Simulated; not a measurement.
# CoRuC6N6: one candidate of a structure search, part 2 of 3

Aim: relax a trial structure of CoRuC6N6 and see where it ends.

DFT PBE, scalar-relativistic, plane waves, PAW.

## Step 3: Rough relaxation on the coarse mesh

The input, input.yaml:

```yaml
crystal:
  lattice:
    - [0.0, 5.0735, 5.0735]
    - [5.0735, 0.0, 5.0735]
    - [5.0735, 5.0735, 0.0]
  atoms:
    - { symbol: Co, position: [0.5, 0.5, 0.5], spin: 3.0 }
    - { symbol: Ru, position: [0.0, 0.0, 0.0], spin: 1.0 }
    - { symbol: C, position: [0.81314674, 0.18685326, 0.18685326] }
    - { symbol: C, position: [0.18685326, 0.81314674, 0.18685326] }
    - { symbol: C, position: [0.18685326, 0.18685326, 0.81314674] }
    - { symbol: C, position: [0.18685326, 0.81314674, 0.81314674] }
    - { symbol: C, position: [0.81314674, 0.18685326, 0.81314674] }
    - { symbol: C, position: [0.81314674, 0.81314674, 0.18685326] }
    - { symbol: "N", position: [0.69784173, 0.30215827, 0.30215827] }
    - { symbol: "N", position: [0.30215827, 0.69784173, 0.30215827] }
    - { symbol: "N", position: [0.30215827, 0.30215827, 0.69784173] }
    - { symbol: "N", position: [0.30215827, 0.69784173, 0.69784173] }
    - { symbol: "N", position: [0.69784173, 0.30215827, 0.69784173] }
    - { symbol: "N", position: [0.69784173, 0.69784173, 0.30215827] }
basis:
  ecutwfc: 420
kpoints:
  mp_grid: { grid: [4, 4, 4] }
hamiltonian:
  xc: pbe
scf:
  occupations: { method: gaussian, width: 0.1 }
  lower_state_search: "off"
output:
  forces: true
  stress: true
  eigenvalues: true
  populations: true
magnetization:
  spin_polarized: true
relax:
  adjacent_minimum: "off"
  f_tol: 0.04
  max_steps: 70
  cell: { stress_tol: 0.4 }
```

Run with:

```bash
$ dft run input.yaml --threads 1 --pin off --max-ram 2560MiB --backend cpu --events-out ev --progress --plain --runs-dir out
```

The program printed:

```text
Warning: RAYON_NUM_THREADS=1 ignored (pool sized by the plan → 1); use --threads N
Engine: dft, aarch64-unknown-linux-gnu
Pseudopotentials: kind: paw
Pseudopotential: Co, paw, valence charge 17, recommended cutoff 420 eV (normal), Co.paw
Pseudopotential: Ru, paw, valence charge 16, recommended cutoff 420 eV (normal), Ru.paw
Pseudopotential: C, paw, valence charge 4, recommended cutoff 420 eV (normal), C.paw
Pseudopotential: N, paw, valence charge 5, recommended cutoff 420 eV (normal), N.paw
Functional definition: PBE
  parameter kappa = 0.804
  parameter beta = 0.06672455060314922
  exchange = pbe_x(kappa = kappa, mu = beta*pi^2/3)
  correlation = pbe_c(beta = beta)
Crystal: 14 atoms, lattice volume = 261.188 Å³
Basis set: ecut = 420 eV, 5029 PW (Γ), exchange–correlation on 96×96×96 points (8 copies of the dense FFT grid, shifted against one another)
Bands: 60, of which v1, the nominal top of the filled ones, is band 44 counted from 1 (43 counted from 0)
Symmetry: 48 space group operations
Space group: Fm-3m (ITA 225), of the structure as read, at distance tolerance 6.4e-5 Å
Magnetic group: BNS 225.116 (UNI 1618), of the structure as read, at distance tolerance 6.4e-5 Å
k-points: 8 of 64
Non-local potential: Co, projectors of the file, l = 0: 3, l = 1: 2, l = 2: 3, l = 3: 1
Non-local potential: Ru, projectors of the file, l = 0: 3, l = 1: 2, l = 2: 2, l = 3: 1
Non-local potential: C, projectors of the file, l = 0: 2, l = 1: 2, l = 2: 1
Non-local potential: N, projectors of the file, l = 0: 2, l = 1: 2, l = 2: 1
PAW form: soft (Blöchl's): semilocal exchange-correlation on the pseudo side does not see the compensation charge
PAW one-centre angular grid: Co, 590 points (default); XC on 64 Gauss nodes
PAW one-centre angular grid: Ru, 590 points (default); XC on 64 Gauss nodes
PAW one-centre angular grid: C, 110 points (default); XC on 64 Gauss nodes
PAW one-centre angular grid: N, 110 points (default); XC on 64 Gauss nodes
Initial density: superposition of atomic densities (chi_scale 0.1, normalization cell, long waves kept (reshape's long-wave potential 0.07 eV rms))
Starting moments: Σ|m| = 4 μB on 2 of 14 sites
Initial wavefunctions: pseudopotential atomic-orbital guess
Functional: x = pbe(κ = 0.804, μ = 0.2195149727645171), c = pbe(β = 0.06672455060314922)
SCF iter   1: F=—  HF=-14818.095706 eV  |F-HF|=—  |Δ(HF+E_count)|=         —  Δρ=1.12e-1 (↑6.68e-2 ↓1.12e-1)  dr2=9.59e1  dr2_m=3.67e0  M=4.388 μB ∫|m|=4.438 μB  β_m=0.30  ethr=3.10e-3  ⟨swp⟩=5.7  Hψ=3786  notcnv=0
preconditioner: auto → none  [metal: Δε(μ)=0.053 eV  Ē_g=12.087 eV  σ=0.100 eV  W_gap=0.27  n_scr=58 (ndim 8)  ℏωp=19.4 eV  f_vac=0.293  D(μ)=10.12/eV (n_scr^D=64)  sad-step TF]
SCF iter   2: F=—  HF=-14814.299800 eV  |F-HF|=—  |Δ(HF+E_count)|=    3.80e0  Δρ=9.27e-2 (↑9.27e-2 ↓7.50e-2)  dr2=5.40e1  dr2_m=9.84e-1  M=2.037 μB ∫|m|=2.372 μB  β_m=0.30  ethr=3.10e-3  ⟨swp⟩=3.4  Hψ=2122  notcnv=0  defer=118
SCF iter   3: F=—  HF=-14809.850912 eV  |F-HF|=—  |Δ(HF+E_count)|=    4.45e0  Δρ=8.42e-2 (↑4.31e-2 ↓8.42e-2)  dr2=3.89e1  dr2_m=1.56e0  M=4.473 μB ∫|m|=4.551 μB  β_m=0.30  ethr=3.10e-3  ⟨swp⟩=3.5  Hψ=2348  notcnv=0  defer=126
SCF iter   4: F=—  HF=-14807.753377 eV  |F-HF|=—  |Δ(HF+E_count)|=    2.10e0  Δρ=6.51e-2 (↑6.51e-2 ↓2.17e-2)  dr2=9.33e0  dr2_m=2.23e0  M=1.190 μB ∫|m|=1.813 μB  β_m=0.30  ethr=3.10e-3  ⟨swp⟩=2.9  Hψ=1991  notcnv=0  defer=133
SCF iter   5: F=—  HF=-14807.098329 eV  |F-HF|=—  |Δ(HF+E_count)|=   6.55e-1  Δρ=3.25e-2 (↑3.25e-2 ↓3.25e-2)  dr2=2.56e-1  dr2_m=2.38e0  M=1.147 μB ∫|m|=1.712 μB  β_m=0.30  ethr=3.10e-3  ⟨swp⟩=2.4  Hψ=1830  notcnv=0  defer=132
SCF iter   6: F=—  HF=-14807.298168 eV  |F-HF|=—  |Δ(HF+E_count)|=   2.00e-1  Δρ=3.29e-2 (↑3.29e-2 ↓1.36e-2)  dr2=1.12e0  dr2_m=1.24e0  M=1.000 μB ∫|m|=1.530 μB  β_m=0.30  ethr=2.94e-4  ⟨swp⟩=2.0  Hψ=1637  notcnv=0  defer=132
SCF iter   7: F=—  HF=-14807.347443 eV  |F-HF|=—  |Δ(HF+E_count)|=   4.93e-2  Δρ=2.16e-2 (↑2.16e-2 ↓2.16e-2)  dr2=7.14e-3  dr2_m=1.11e0  M=1.000 μB ∫|m|=1.447 μB  β_m=0.30  ethr=2.94e-4  ⟨swp⟩=2.0  Hψ=1178  notcnv=0  defer=135
SCF iter   8: F=—  HF=-14807.418612 eV  |F-HF|=—  |Δ(HF+E_count)|=   7.12e-2  Δρ=1.73e-2 (↑1.73e-2 ↓1.71e-2)  dr2=1.96e-3  dr2_m=7.08e-1  M=0.999 μB ∫|m|=1.387 μB  β_m=0.30  ethr=8.21e-6  ⟨swp⟩=2.1  Hψ=1524  notcnv=0  defer=135
SCF iter   9: F=—  HF=-14807.463561 eV  |F-HF|=—  |Δ(HF+E_count)|=   4.49e-2  Δρ=1.43e-2 (↑1.43e-2 ↓1.25e-2)  dr2=8.21e-3  dr2_m=4.31e-1  M=0.999 μB ∫|m|=1.339 μB  β_m=0.30  ethr=2.25e-6  ⟨swp⟩=2.1  Hψ=1533  notcnv=0  defer=135
SCF iter  10: F=—  HF=-14807.491957 eV  |F-HF|=—  |Δ(HF+E_count)|=   2.84e-2  Δρ=1.26e-2 (↑1.03e-2 ↓1.26e-2)  dr2=1.42e-2  dr2_m=3.13e-1  M=0.997 μB ∫|m|=1.302 μB  β_m=0.30  ethr=2.25e-6  ⟨swp⟩=2.2  Hψ=1538  notcnv=0  defer=135
Mixer restart at iter 10: flushing history
spin-set hold released at iteration 10 (site moments contracting): the magnetisation degrees of freedom join the quasi-Newton model from the next iteration; the mixer history was flushed
SCF iter  11: F=—  HF=-14807.518375 eV  |F-HF|=—  |Δ(HF+E_count)|=   2.64e-2  Δρ=1.11e-2 (↑1.11e-2 ↓3.74e-3)  dr2=1.47e-1  dr2_m=1.29e-1  M=0.999 μB ∫|m|=1.276 μB  β_m=0.47  ethr=2.25e-6  ⟨swp⟩=2.5  Hψ=1616  notcnv=0  defer=135
SCF iter  12: F=—  HF=-14807.823763 eV  |F-HF|=—  |Δ(HF+E_count)|=   3.05e-1  Δρ=2.98e-2 (↑8.95e-3 ↓2.98e-2)  dr2=3.77e0  dr2_m=2.70e-1  M=0.957 μB ∫|m|=1.214 μB  β_m=0.13  ethr=2.25e-6  ⟨swp⟩=4.0  Hψ=2686  notcnv=0  defer=140  recentre
SCF iter  13: F=—  HF=-14807.526759 eV  |F-HF|=—  |Δ(HF+E_count)|=   2.97e-1  Δρ=7.55e-3 (↑5.77e-3 ↓7.55e-3)  dr2=9.37e-3  dr2_m=1.06e-1  M=0.996 μB ∫|m|=1.242 μB  β_m=0.18  ethr=2.25e-6  ⟨swp⟩=3.6  Hψ=2621  notcnv=0  defer=140
SCF iter  14: F=—  HF=-14807.543188 eV  |F-HF|=—  |Δ(HF+E_count)|=   1.64e-2  Δρ=3.34e-3 (↑1.26e-3 ↓3.34e-3)  dr2=1.90e-2  dr2_m=1.18e-2  M=0.993 μB ∫|m|=1.194 μB  β_m=0.61  ethr=2.25e-6  ⟨swp⟩=2.1  Hψ=1738  notcnv=0  defer=128
SCF iter  15: F=—  HF=-14807.545041 eV  |F-HF|=—  |Δ(HF+E_count)|=   1.85e-3  Δρ=8.31e-4 (↑8.31e-4 ↓8.22e-4)  dr2=9.38e-3  dr2_m=6.70e-4  M=0.995 μB ∫|m|=1.187 μB  β_m=0.51  ethr=2.25e-6  ⟨swp⟩=3.2  Hψ=1726  notcnv=0  defer=128
SCF iter  16: F=—  HF=-14807.543977 eV  |F-HF|=—  |Δ(HF+E_count)|=   1.06e-3  Δρ=6.30e-4 (↑3.52e-4 ↓6.30e-4)  dr2=1.05e-3  dr2_m=4.31e-4  M=0.995 μB ∫|m|=1.192 μB  β_m=0.51  ethr=2.25e-6  ⟨swp⟩=2.6  Hψ=1522  notcnv=0  defer=128
SCF iter  17: F=—  HF=-14807.543990 eV  |F-HF|=—  |Δ(HF+E_count)|=   1.25e-5  Δρ=6.09e-4 (↑2.64e-4 ↓6.09e-4)  dr2=8.65e-4  dr2_m=4.02e-4  M=0.996 μB ∫|m|=1.196 μB  β_m=0.53  ethr=1.21e-6  ⟨swp⟩=2.1  Hψ=1240  notcnv=0  defer=128
SCF iter  18: F=—  HF=-14807.544018 eV  |F-HF|=—  |Δ(HF+E_count)|=   2.79e-5  Δρ=1.20e-4 (↑4.92e-5 ↓1.20e-4)  dr2=2.62e-5  dr2_m=1.53e-5  M=0.996 μB ∫|m|=1.200 μB  β_m=0.74  ethr=9.94e-7  ⟨swp⟩=2.0  Hψ=931  notcnv=0  defer=128
SCF iter  19: F=—  HF=-14807.543776 eV  |F-HF|=—  |Δ(HF+E_count)|=   2.42e-4  Δρ=2.53e-5 (↑2.53e-5 ↓1.57e-5)  dr2=7.28e-7  dr2_m=9.21e-7  M=0.996 μB ∫|m|=1.203 μB  β_m=0.87  ethr=3.02e-8  ⟨swp⟩=2.2  Hψ=1281  notcnv=0  defer=128
iter 20 did not close the SCF: its close was put off for a magnetic moment that had not settled (scf_convergence_deferred on its scf_iter line)
SCF iter  20: F=-14807.543777 eV  HF=-14807.543777 eV  |F-HF|=3.68e-8  |Δ(HF+E_count)|=   1.05e-6  Δρ=6.36e-6 (↑2.84e-6 ↓6.36e-6)  dr2=8.11e-8  dr2_m=3.82e-8  M=0.996 μB ∫|m|=1.205 μB  β_m=0.83  ethr=1.15e-10  ⟨swp⟩=10.2  Hψ=5153  notcnv=0
iter 21 did not close the SCF: its close was put off for a magnetic moment that had not settled (scf_convergence_deferred on its scf_iter line)
SCF iter  21: F=-14807.543777 eV  HF=-14807.543777 eV  |F-HF|=5.67e-8  |Δ(HF+E_count)|=   2.25e-8  Δρ=3.29e-6 (↑2.88e-6 ↓3.29e-6)  dr2=6.05e-8  dr2_m=3.39e-9  M=0.996 μB ∫|m|=1.205 μB  β_m=0.84  ethr=9.33e-11  ⟨swp⟩=2.1  Hψ=2900  notcnv=0
SCF iter  22: F=—  HF=-14807.543777 eV  |F-HF|=—  |Δ(HF+E_count)|=   1.10e-8  Δρ=6.69e-6 (↑2.51e-6 ↓6.69e-6)  dr2=1.99e-7  dr2_m=1.17e-8  M=0.996 μB ∫|m|=1.205 μB  β_m=0.58  ethr=6.96e-11  ⟨swp⟩=2.0  Hψ=1513  notcnv=0  recentre
SCF iter  23: F=-14807.543777 eV  HF=-14807.543777 eV  |F-HF|=1.06e-9  |Δ(HF+E_count)|=   1.23e-8  Δρ=7.20e-7 (↑4.58e-7 ↓7.20e-7)  dr2=1.51e-9  dr2_m=4.91e-10  M=0.996 μB ∫|m|=1.205 μB  ethr=6.96e-11  ⟨swp⟩=2.0  Hψ=2480  notcnv=0
SCF 1 converged in 23 iterations: F = -14807.543777 eV  dr2 = 1.51e-9
relax step   1: F+E_penalty+E_count = -14807.54377698 eV  Δ(F+E_penalty+E_count) = +0.000e0 eV  max|allowed force component| = 3.271e0 eV/Å  Δτ_max = 0.0000 Å  P = +3.262 GPa  Ω = 261.188 Å³  (23 SCF iters, dr2 threshold 1.00e-7 eV, accepted)
[... 24 lines left out ...]
relax step   2: F+E_penalty+E_count = -14809.20503783 eV  Δ(F+E_penalty+E_count) = -1.661e0 eV  max|allowed force component| = 8.595e-1 eV/Å  Δτ_max = 0.0920 Å  P = -0.955 GPa  Ω = 263.950 Å³  energy of the carried Pulay correction = -6.038e-3 eV  (14 SCF iters, dr2 threshold 1.40e-6 eV, accepted)
[... 18 lines left out ...]
relax step   3: F+E_penalty+E_count = -14809.31496785 eV  Δ(F+E_penalty+E_count) = -1.099e-1 eV  max|allowed force component| = 2.214e0 eV/Å  Δτ_max = 0.0443 Å  P = +1.936 GPa  Ω = 260.354 Å³  energy of the carried Pulay correction = +1.835e-3 eV  (12 SCF iters, dr2 threshold 1.40e-6 eV, accepted)
[... 18 lines left out ...]
relax step   4: F+E_penalty+E_count = -14809.42892344 eV  Δ(F+E_penalty+E_count) = -1.140e-1 eV  max|allowed force component| = 1.890e-1 eV/Å  Δτ_max = 0.0214 Å  P = +0.146 GPa  Ω = 258.518 Å³  energy of the carried Pulay correction = +5.896e-3 eV  (10 SCF iters, dr2 threshold 1.40e-6 eV, accepted)
[... 12 lines left out ...]
relax step   5: F+E_penalty+E_count = -14809.42914337 eV  Δ(F+E_penalty+E_count) = -2.199e-4 eV  max|allowed force component| = 2.119e-2 eV/Å  Δτ_max = 0.0047 Å  P = -0.013 GPa  Ω = 259.411 Å³  energy of the carried Pulay correction = +3.917e-3 eV  (8 SCF iters, dr2 threshold 1.40e-6 eV, accepted)
[... 10 lines left out ...]
relax step   6: F+E_penalty+E_count = -14809.42543565 eV  Δ(F+E_penalty+E_count) = +3.708e-3 eV  max|allowed force component| = 2.095e-2 eV/Å  Δτ_max = 0.0000 Å  P = -0.028 GPa  Ω = 259.411 Å³  stress off target by 2.79e-2 GPa  SCF on the basis re-selected at this cell (its energy is not comparable with the rows above)  (6 SCF iters)
basis re-selected at this cell: Δ(F+E_penalty+E_count) = +3.708e-3 eV, ΔP = -0.015 GPa vs the last step (what re-selecting the basis moved, of the pressure what is left beyond the Pulay correction that the steps carried, after the strain that the cell walked since its last selection, with what the two solves' SCF thresholds leave and, on support functions, any second-order correction that the steps lacked; it is no measure of the basis error at this ecutwfc). This SCF's stress stands 2.79e-2 GPa from its target on what of the cell is left free (relax.cell.stress_tol is 4.00e-1 GPa) and its largest allowed force component is 2.10e-2 eV/Å (relax.f_tol is 4.00e-2 eV/Å): within both
SCF converged after 6 iterations
Magnetization: 0.9997 μB (43.9998 up, 43.0002 down)
Absolute magnetization: 1.2089 μB (∫|ρ↑−ρ↓|, with the PAW one-centre terms)
Spin contamination: 0.0033 ħ² per cell (⟨S²⟩ above its minimum at these occupations)
Per-site moments (μB) at R_I (Å): [(0.16437138773639884, 0.7712818012265177), (0.4290482986438799, 0.8358032097595185), (-0.005410161555133046, 0.48097837141057087), (-0.005410161555133044, 0.48097837141057087), (-0.0054101615551330655, 0.4809783714105711), (-0.005410161555133007, 0.4809783714105696), (-0.005410161555133003, 0.4809783714105696), (-0.005410161555133025, 0.4809783714105696), (0.018771473634736146, 0.48097837141057087), (0.01877147363473612, 0.48097837141057087), (0.018771473634736146, 0.4809783714105711), (0.018771473634736052, 0.4809783714105696), (0.018771473634736073, 0.4809783714105696), (0.018771473634736014, 0.4809783714105696)]
Free energy (F): -14809.425436 eV
Harris-Foulkes:  -14809.425436 eV  (|F-HF|=5.09e-10)
Internal energy: -14809.368826 eV  (E = F + TS)
E sigma→0 (E₀):  -14809.397131 eV
Entropy (-TS):   -0.056610 eV (-4.044 meV/atom)
Fermi energy:    0.326734 eV
--- Per-component energies (eV) ---
  E_band       = -1333.300077
  E_kinetic    = 2248.131313
  E_local      = -13577.575374  (includes V_loc(G=0)·N_el)
  E_nonlocal   = 1232.872149
  E_hartree    = 5419.044381
  E_xc         = -978.151181
  E_vxc        = -1231.461376  (∫ρ·V_xc dr)
  E_paw        = -6323.629834  (= ΣΔE_a)
  E_vpaw       = -843.357164  (= ΣTr[D̂ρ^β])
  E_aug_tail   = 0.000477  (compensation charges beyond the density's cutoff)
  E_ewald      = -2830.060758
  E_smearing   = -0.056610  (= −TS)
  E_closure    = -0.000000  (closes the sum)
  Σ components = -14809.425436   (vs F -14809.425436, Δ=0.00e0)
--- Forces (eV/Å), atoms counted from 1 ---
  atom   1  Co     0.00000000    -0.00000000     0.00000000
  atom   2  Ru    -0.00000000     0.00000000     0.00000000
  atom   3  C      0.02095059    -0.00000000    -0.00000000
  atom   4  C     -0.00000000     0.02095059    -0.00000000
  atom   5  C     -0.00000000    -0.00000000     0.02095059
  atom   6  C     -0.02095059     0.00000000     0.00000000
  atom   7  C      0.00000000    -0.02095059     0.00000000
  atom   8  C      0.00000000     0.00000000    -0.02095059
  atom   9  N     -0.00141771     0.00000000     0.00000000
  atom  10  N      0.00000000    -0.00141771     0.00000000
  atom  11  N      0.00000000     0.00000000    -0.00141771
  atom  12  N      0.00141771    -0.00000000    -0.00000000
  atom  13  N     -0.00000000     0.00141771    -0.00000000
  atom  14  N     -0.00000000    -0.00000000     0.00141771
  max |Σ_I F_I| component: 7.88e-18 eV/Å
--- Stress (GPa, compression-positive) ---
       -0.027903      -0.000000      -0.000000
       -0.000000      -0.027903      -0.000000
       -0.000000      -0.000000      -0.027903
  P = ⅓ Tr σ = -0.0279 GPa (-0.279 kbar)
--- Band table (eV; the first three rows and the last of 16) ---
  k-point 0 ↑: bands = ["-95.6137", "-71.9596", "-58.8283", "-58.8283", "-58.8283", "-41.9709", "-41.9709", "-41.9709", "-16.8727", "-16.4561", "-16.4561", "-16.4561", "-16.3568", "-16.3568", "-8.5847", "-6.7663", "-6.7663", "-6.1172", "-6.1172", "-6.1172", "-5.6640", "-5.0486", "-5.0486", "-4.2495", "-4.2495", "-4.2495", "-2.6914", "-2.6914", "-2.6914", "-2.2630", "-2.2630", "-2.2630", "-2.2108", "-2.2108", "-2.2108", "-1.8215", "-1.8215", "-1.8215", "-1.6013", "-1.6013", "-1.6013", "0.1045", "0.1045", "0.1045", "2.0500", "2.0500", "5.5399", "5.5399", "5.5399", "5.9625", "5.9625", "6.0355", "6.0355", "6.0355", "6.3294", "6.3294", "6.3294", "6.3816", "8.0318", "8.0318"]
[... 3 lines left out ...]
--- Relaxed structure (5 steps of the walk, 5 accepted, 1 SCFs on fresh bases) ---
  F+E_penalty+E_count = -14809.42543565 eV   max|allowed force component| = 2.095e-2 eV/Å   (the final SCF, on the basis selected at the relaxed cell)
  cell:  # Å, volume = 259.4115 Å³
    - [8.719853374255348e-34, 5.0619718361129875, 5.0619718361129875]
    - [5.0619718361129875, 1.241399828405925e-33, 5.0619718361129875]
    - [5.0619718361129875, 5.0619718361129875, 4.522142679194836e-34]
  atoms:
    - { symbol: Co, position: [0.5, 0.5, 0.5] }
    - { symbol: Ru, position: [-2.3201612048289523e-19, -5.617232390638566e-19, 1.5874787190934914e-19] }
    - { symbol: C, position: [0.7998616285296348, 0.20013837147036517, 0.20013837147036517] }
    - { symbol: C, position: [0.20013837147036517, 0.7998616285296348, 0.20013837147036517] }
    - { symbol: C, position: [0.20013837147036515, 0.20013837147036515, 0.7998616285296348] }
    - { symbol: C, position: [0.20013837147036528, 0.7998616285296347, 0.7998616285296347] }
    - { symbol: C, position: [0.7998616285296347, 0.20013837147036528, 0.7998616285296347] }
    - { symbol: C, position: [0.7998616285296347, 0.7998616285296347, 0.20013837147036528] }
    - { symbol: N, position: [0.6846883116022242, 0.3153116883977758, 0.3153116883977758] }
    - { symbol: N, position: [0.3153116883977758, 0.6846883116022242, 0.3153116883977758] }
    - { symbol: N, position: [0.3153116883977758, 0.3153116883977758, 0.6846883116022242] }
    - { symbol: N, position: [0.31531168839777557, 0.6846883116022244, 0.6846883116022244] }
    - { symbol: N, position: [0.6846883116022244, 0.31531168839777557, 0.6846883116022244] }
    - { symbol: N, position: [0.6846883116022244, 0.6846883116022244, 0.31531168839777557] }
--- Löwdin populations: 14 sites ---
  site symbol       q [e]    m [muB]
     0     Co     15.9572     0.1619
     1     Ru     15.2768     0.6313
     2      C      3.9954    -0.0212
     3      C      3.9954    -0.0212
     4      C      3.9954    -0.0212
     5      C      3.9954    -0.0212
     6      C      3.9954    -0.0212
     7      C      3.9954    -0.0212
     8      N      5.1789     0.0551
     9      N      5.1789     0.0551
    10      N      5.1789     0.0551
    11      N      5.1789     0.0551
    12      N      5.1789     0.0551
    13      N      5.1789     0.0551
  spilling = 0.008277 (of n_electrons = 87.000000)
```

Wall time 4.1 min (1 thread of Arm Neoverse N1, shared host); peak memory 0.68 GiB.

The steps of the relaxation:

| step | energy from step 1 (eV/cell) | largest force component (eV/Å) | pressure (GPa) | volume (Å³) |
| --- | --- | --- | --- | --- |
| 1 | 0.0000 | 3.2714 | 3.26 | 261.19 |
| 2 | -1.6613 | 0.8595 | -0.95 | 263.95 |
| 3 | -1.7712 | 2.2143 | 1.94 | 260.35 |
| 4 | -1.8851 | 0.1890 | 0.15 | 258.52 |
| 5 | -1.8854 | 0.0212 | -0.01 | 259.41 |
| 6 | -1.8817 | 0.0210 | -0.03 | 259.41 |

Step 1 is the start. Step 6 repeats the geometry before it on a plane-wave basis chosen anew for that cell, so its energy need not be comparable with the rows above.

|  | before | after | change |
| --- | --- | --- | --- |
| a (Å) | 7.175 | 7.159 | -0.2 % |
| b (Å) | 7.175 | 7.159 | -0.2 % |
| c (Å) | 7.175 | 7.159 | -0.2 % |
| volume (Å³/atom) | 18.66 | 18.53 | -0.7 % |
| shortest distance (Å) | 1.170 | 1.166 | -0.3 % |
| space group (0.01 Å) | Fm-3m | Fm-3m | same |

The run keeps the 48 symmetry operations of the start, so it could not have lowered the symmetry.

By site:

```tsv
atom	moment in the atom's sphere (μB)	Löwdin electrons
Co1	0.16	15.96
Ru2	0.43	15.28
C3	-0.01	4.00
C4	-0.01	4.00
C5	-0.01	4.00
C6	-0.01	4.00
C7	-0.01	4.00
C8	-0.01	4.00
N9	0.02	5.18
N10	0.02	5.18
N11	0.02	5.18
N12	0.02	5.18
N13	0.02	5.18
N14	0.02	5.18
```

The Löwdin counts miss 0.72 of the 87 electrons, which the atomic orbitals do not span, so they are no charges.

[end of part 2 of 3]
